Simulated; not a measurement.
**C2H4Ge: active-space calculation from a Python script**

Wanted for C2H4Ge: an active-space calculation.

Program: an electronic-structure code through its Python package. The levels of theory stand in the script. These are calculated values, not measurements.

### 1 Starting point

Bond lengths: C1–C2 1.224 Å, C2–Ge3 1.887 Å, C1–H4 0.996 Å, Ge3–H5 1.543 Å, Ge3–H6 1.556 Å, Ge3–H7 1.611 Å. Angles: C1–C2–Ge3 177.8°, C2–C1–H4 176.7°, C2–Ge3–H5 110.5°, C2–Ge3–H6 110.5°, C2–Ge3–H7 108.7°, H5–Ge3–H6 110.8°, H5–Ge3–H7 108.5°, H6–Ge3–H7 107.7°.

The script reads c2h4ge.xyz:

```xyz
7

C    -0.80490   -1.87300    0.13860
C    -0.35070   -0.74000    0.04790
Ge    0.41600    0.97850   -0.08760
H    -1.22390   -2.77530    0.19160
H     0.13280    1.58800   -1.47680
H    -0.11890    1.90560    1.04180
H     2.01080    0.84810    0.09870
```

### 2 The code

cas_c2h4ge.py

```python
# -*- coding: utf-8 -*-
"""Active-space calculation on C2H4Ge."""

import dft

BASIS = "def2-SVP"

system = dft.Crystal.molecule_from_extxyz("c2h4ge.xyz")

job = (
    system.calculation()
    .basis(gaussian=BASIS)
    .correlation(active_electrons=4, active_orbitals=4)
)
for method in [None, "sc_nevpt2"]:
    rep = (job if method is None else job.correlation(method)).run(threads=1, backend="cpu").report
    space = rep["configurations"]
    state = space["states"][0]
    print(method or "casscf", f"total {rep['free_energy_ev'] / 27.211386246:.6f} Ha, active-space state {state['energy']['hartree']:.6f} Ha, mean field {rep['reference_energy_ev'] / 27.211386246:.6f} Ha")
    print("  determinants", state["n_determinants"], " natural occupations", [round(n, 3) for n in space["natural_occupations"]])
```

### 3 The input behind the calls

The engine receives this input (first run):

```yaml
crystal:
  periodic: [false, false, false]
  atoms:
    - { symbol: C, position_ang: [-0.8049, -1.873, 0.1386] }
    - { symbol: C, position_ang: [-0.3507, -0.74, 0.0479] }
    - { symbol: Ge, position_ang: [0.416, 0.9785, -0.0876] }
    - { symbol: H, position_ang: [-1.2239, -2.7753, 0.1916] }
    - { symbol: H, position_ang: [0.1328, 1.588, -1.4768] }
    - { symbol: H, position_ang: [-0.1189, 1.9056, 1.0418] }
    - { symbol: H, position_ang: [2.0108, 0.8481, 0.0987] }
basis:
  gaussian:
    orbitals: def2-SVP
correlation:
  active_space:
    window:
      electrons: 4
      orbitals: 4
```

### 4 The run

Command:

```
> python cas_c2h4ge.py
```

Output:

```text
casscf total -2153.099508 Ha, active-space state -2153.099508 Ha, mean field -2153.029156 Ha
  determinants 36  natural occupations [1.935, 1.934, 0.066, 0.065]
sc_nevpt2 total -2153.511616 Ha, active-space state -2153.099507 Ha, mean field -2153.029156 Ha
  determinants 36  natural occupations [1.935, 1.934, 0.066, 0.065]
```

It took 6.5 s on 1 thread of Arm Neoverse V1, shared host; peak memory 0.22 GiB.

### 5 What changed from run to run

The engine's inputs for the other runs:

Run 2, against run 1:

```diff
@@ -14,0 +15 @@
+  method: sc_nevpt2
```

### 6 What each run gave

One row for each of the 2 runs:

```tsv
run	method	energy (eV)	SCF cycles	CPU time (s)
1	not set	-58588.8223	13	2.7
2	sc_nevpt2	-58600.0364	13	3.4
```

### 7 What came out

| quantity | value |
| --- | --- |
| natural occupations | 1.935, 1.934, 0.066, 0.065 |
| runs compared | 2 |

What this shows: The natural occupations stay near whole numbers, so one determinant describes the state well. Both runs converged. The geometry is a force-field or estimated start, not a minimum of this method, and the basis set is short of its limit. The active space starts as a window about the frontier orbitals and is then optimised, not chosen by chemistry.
